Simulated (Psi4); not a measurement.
**CrO3 (SMILES [O]=[Cr](=[O])=[O]) at MP3/def2-SVP**

What is the energy change on altering one bond length of CrO3 at MP3/def2-SVP? 

The results are computed with Psi4 1.11.

5 further runs of the same task are left out: 3 that didn't finish, 2 set aside as unsound or not needed.

## Step 1: The molecule

The species is CrO3 (4 atoms), meant as a singlet with charge 0. SMILES: `[O]=[Cr](=[O])=[O]`. The shape comes from GFN2-xTB, which is rough for such elements, and wasn't checked as a minimum.

Bond lengths: Cr1–O2 1.558 Å, Cr1–O3 1.558 Å, Cr1–O4 1.558 Å. Angles: O2–Cr1–O3 112.0°, O2–Cr1–O4 112.0°, O3–Cr1–O4 112.0°.

## Step 2: A single-point energy at MP3/def2-SVP

The input, cro3.py:

```python
import psi4

psi4.set_memory('1600 MB')
psi4.set_num_threads(1)
psi4.core.set_output_file('output.dat', False)

m = psi4.geometry("""
0 1
Cr
O 1 1.558037
O 1 1.557928 2 111.99465
O 1 1.558044 3 111.98047 2 -126.72683
symmetry c1
no_reorient
no_com
""")

options = {'puream': True, 'e_convergence': 1e-09, 'd_convergence': 1e-08, 'scf_type': 'pk', 'num_frozen_docc': 8, 'mp_type': 'conv'}
psi4.set_options(options)

E = psi4.energy('mp3/def2-SVP')
print(f'mp3/def2-SVP energy: {E:.10f} Eh')
for k, v in sorted(psi4.core.scalar_variables().items()):
    print(f'{k:45s} {v:18.10f}')
```

The run is started by

```
$ python cro3.py
```

output.dat:

```text
[...]
  Running in c1 symmetry.
[...]
  Nuclear repulsion =  234.974330435014934
[...]
  Multiplicity = 1
[...]
  Nalpha       = 24
  Nbeta        = 24
[...]
    Number of basis functions: 73
[...]
   @RHF iter   1: -1266.69814502908821   -1.21686e+00   1.52018e-02 ADIIS/DIIS
[...]
   @RHF iter  21: -1267.19918298790344   -9.54969e-12   9.42088e-09 DIIS
[...]
    Orbital Energies [Eh]
    ---------------------
    Doubly Occupied:
       1A   -220.985122     2A    -26.842377     3A    -22.778565
       4A    -22.778560     5A    -22.773915     6A    -20.645002
       7A    -20.644982     8A    -20.644967     9A     -3.771572
      10A     -2.531806    11A     -2.531776    12A     -2.508446
      13A     -1.296069    14A     -1.272489    15A     -1.272476
      16A     -0.678995    17A     -0.678993    18A     -0.629077
      19A     -0.629056    20A     -0.615644    21A     -0.529347
      22A     -0.529325    23A     -0.512388    24A     -0.492751
[...]
  @RHF Final Energy: -1267.19918298790344
   => Energetics <=
    Nuclear Repulsion Energy =            234.9743304350149344
    One-Electron Energy =               -2207.1996272955752829
    Two-Electron Energy =                 705.0261138726568788
    Total Energy =                      -1267.1991829879034412
[...]
 Multipole Moments:
 ------------------------------------------------------------------------------------
     Multipole            Electronic (a.u.)      Nuclear  (a.u.)        Total (a.u.)
 ------------------------------------------------------------------------------------
 L = 1.  Multiply by 2.5417464519 to convert [e a0] to [Debye]
 Dipole X            :         -2.0287557            0.6930273           -1.3357284
 Dipole Y            :         -1.0170535            0.3472586           -0.6697949
 Dipole Z            :         -0.6865701            0.2345189           -0.4520512
 Magnitude           :                                                    1.5611361
[...]
	SCS-MP2 Total Energy (a.u.)        : -1268.40700246684582
	SOS-MP2 Total Energy (a.u.)        : -1268.35621516146921
[...]
	SOS-PI-MP2 Total Energy (a.u.)     : -1268.44521763635885
[...]
	MP2 Total Energy (a.u.)            : -1268.50857707759860
[...]
	SCS-MP3 Total Energy (a.u.)        : -1268.30497993070094
[...]
	MP3 Total Energy (a.u.)            : -1268.10048693301883
[...]
```

It took 3.9 s on 1 thread of Intel Xeon 6975P-C (Granite Rapids), shared host; peak memory 0.39 GiB.

## Step 3: The distorted shape

The input, cro3.xyz:

```xyz
4
CrO3
Cr     0.608238     1.027907     0.697142
O      2.103258     0.998167     0.259522
O     -0.110632     2.328807     0.230212
O     -0.767080    -1.278990    -0.110290
```

The input, cro3_ase.py:

```python
import numpy as np
from ase.calculators.psi4 import Psi4
from ase.io import read

mol = read('cro3.xyz')
calc = Psi4(atoms=mol, method='mp3', basis='def2-SVP', memory='1600MB', num_threads=1, charge=0, multiplicity=1, label='psi4-calc')
calc.psi4.set_options({'puream': True, 'e_convergence': 1e-09, 'd_convergence': 1e-08, 'scf_type': 'pk', 'num_frozen_docc': 8, 'mp_type': 'conv'})
mol.calc = calc

print(f'energy: {mol.get_potential_energy():.6f} eV')
```

The run is started by

```
$ python cro3_ase.py
```

psi4-calc.dat:

```text
[...]
  Running in c1 symmetry.
[...]
  Nuclear repulsion =  198.159482528632196
[...]
  Multiplicity = 1
[...]
  Nalpha       = 24
  Nbeta        = 24
[...]
    Number of basis functions: 73
[...]
   @RHF iter   1: -1265.41055336550585   -7.06290e-01   2.09461e-02 DIIS/ADIIS
[...]
   @RHF iter  72: -1267.11726442388476   -1.65983e-11   9.24601e-09 DIIS
[...]
    Orbital Energies [Eh]
    ---------------------
    Doubly Occupied:
       1A   -220.813936     2A    -26.663886     3A    -22.613740
       4A    -22.591992     5A    -22.591929     6A    -20.791636
       7A    -20.537736     8A    -20.537690     9A     -3.633924
      10A     -2.411319    11A     -2.388275    12A     -2.366713
      13A     -1.321544    14A     -1.197250    15A     -1.179510
      16A     -0.672294    17A     -0.668730    18A     -0.597620
      19A     -0.560669    20A     -0.558642    21A     -0.498484
      22A     -0.460746    23A     -0.432455    24A     -0.413095
[...]
  @RHF Final Energy: -1267.11726442388476
   => Energetics <=
    Nuclear Repulsion Energy =            198.1594825286321964
    One-Electron Energy =               -2137.5458605902449563
    Two-Electron Energy =                 672.2691136377279690
    Total Energy =                      -1267.1172644238847624
[...]
 Multipole Moments:
 ------------------------------------------------------------------------------------
     Multipole            Electronic (a.u.)      Nuclear  (a.u.)        Total (a.u.)
 ------------------------------------------------------------------------------------
 L = 1.  Multiply by 2.5417464519 to convert [e a0] to [Debye]
 Dipole X            :         -0.9450154           -0.3585852           -1.3036007
 Dipole Y            :         -1.5201581           -0.6198595           -2.1400177
 Dipole Z            :          2.2998902           -1.0245732            1.2753170
 Magnitude           :                                                    2.8116692
[...]
	SCS-MP2 Total Energy (a.u.)        : -1268.04117243552605
	SOS-MP2 Total Energy (a.u.)        : -1268.01207351352991
[...]
	SOS-PI-MP2 Total Energy (a.u.)     : -1268.08090498196407
[...]
	MP2 Total Energy (a.u.)            : -1268.09937027951878
[...]
	SCS-MP3 Total Energy (a.u.)        : -1268.00180195229882
[...]
	MP3 Total Energy (a.u.)            : -1267.94188834661009
[...]
```

Standard output:

```text
energy: -34502.456180 eV
```

It took 5.7 s on 1 thread of Intel Xeon 6975P-C (Granite Rapids), shared host; peak memory 0.41 GiB.

## Step 4: Outcome

Level: MP3/def2-SVP, 8 core orbitals frozen.

```
                                                          quantity           value
                                         first shape: total energy  -1268.10049 Eh
                  first shape: HOMO energy (Hartree–Fock orbitals)       -13.41 eV
                  first shape: LUMO energy (Hartree–Fock orbitals)        -1.26 eV
                first shape: HOMO–LUMO gap (Hartree–Fock orbitals)        12.15 eV
          first shape: correlation energy (8 core orbitals frozen)      -901.3 mEh
                                     distorted shape: total energy  -1267.94189 Eh
              distorted shape: HOMO energy (Hartree–Fock orbitals)       -11.24 eV
              distorted shape: LUMO energy (Hartree–Fock orbitals)        -2.26 eV
            distorted shape: HOMO–LUMO gap (Hartree–Fock orbitals)         8.98 eV
      distorted shape: correlation energy (8 core orbitals frozen)      -824.6 mEh
energy change with the Cr1–O4 bond stretched from 1.558 to 2.804 Å        4.316 eV
```

**Reading.** With the Cr1–O4 bond stretched from 1.558 to 2.804 Å the energy rises by 4.32 eV (100 kcal/mol). The first shape isn't relaxed at this level, so the change isn't measured from a minimum. A restricted reference can't describe the breaking bond well at this length.
